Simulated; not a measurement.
CH₄Si, SMILES C[SiH], the interaction energy of a dimer with the counterpoise correction

With the program through its Python package.

At the Python prompt:
```pycon
>>> import dft as az
>>> FIRST = [
...     ("C", (-0.1429, -0.3847, -0.4389)),
...     ("Si", (0.7686, 0.3435, 1.0629)),
...     ("H", (-1.1999, -0.5169, -0.2179)),
...     ("H", (0.2675, -1.3506, -0.7158)),
...     ("H", (-0.0578, 0.2776, -1.298)),
...     ("H", (0.3644, 1.6311, 1.6077)),
... ]
>>> SECOND = [
...     ("C", (-3.5768, 0.0194, 1.1837)),
...     ("Si", (-3.81, -0.4037, 3.0231)),
...     ("H", (-2.8316, 0.8029, 1.0627)),
...     ("H", (-4.5052, 0.3652, 0.7404)),
...     ("H", (-3.2416, -0.8541, 0.6283)),
...     ("H", (-2.6812, -0.8737, 3.8124)),
... ]
>>> def energy(atoms, ghosts=()):
...     molecule = az.Crystal.molecule()
...     for symbol, xyz in atoms:
...         molecule = molecule.atom(symbol, xyz)
...     calc = (
...         molecule.calculation()
...         .basis(gaussian="def2-SVP")
...         .functional("r2scan")
...     )
...     deck = calc.input()
...     if ghosts:
...         deck = deck.set(az.key.basis.gaussian.ghost_atoms, [{"symbol": s, "position_ang": list(xyz)} for s, xyz in ghosts])
...     return az.Session.from_dict(deck).plan().execute().report["free_energy_ev"]
...
>>> # monomers in their own basis and in the basis of the dimer
>>> both = energy(FIRST + SECOND)
>>> alone = energy(FIRST) + energy(SECOND)
>>> ghosted = energy(FIRST, SECOND) + energy(SECOND, FIRST)
>>> print(f"dimer {both:.6f} eV")
dimer -17945.012662 eV
>>> print(f"interaction, uncorrected   {(both - alone):8.3f} eV")
interaction, uncorrected     -0.017 eV
>>> print(f"interaction, counterpoise  {(both - ghosted):8.3f} eV")
interaction, counterpoise    -0.004 eV
>>> print(f"basis-set superposition    {(alone - ghosted):8.3f} eV")
basis-set superposition       0.014 eV
```

Uncorrected it is -0.017 eV, with the counterpoise correction -0.004 eV; the difference, 0.01 eV, is the superposition error.

Reading the output:
- Total energies depend on the basis set; only differences at equal settings carry meaning.
- The dimer is a generated trial pose of unrelaxed monomers, not a minimum, so the figure is no binding energy, and the basis set is small.
- This level lacks the dispersion part of the attraction (electrostatics and induction are there), which can decide the sign where the interaction is weak.
- Wall time of the script: 18 s on 1 thread of Arm Neoverse V1, on a shared host, peak memory 0.21 GiB.
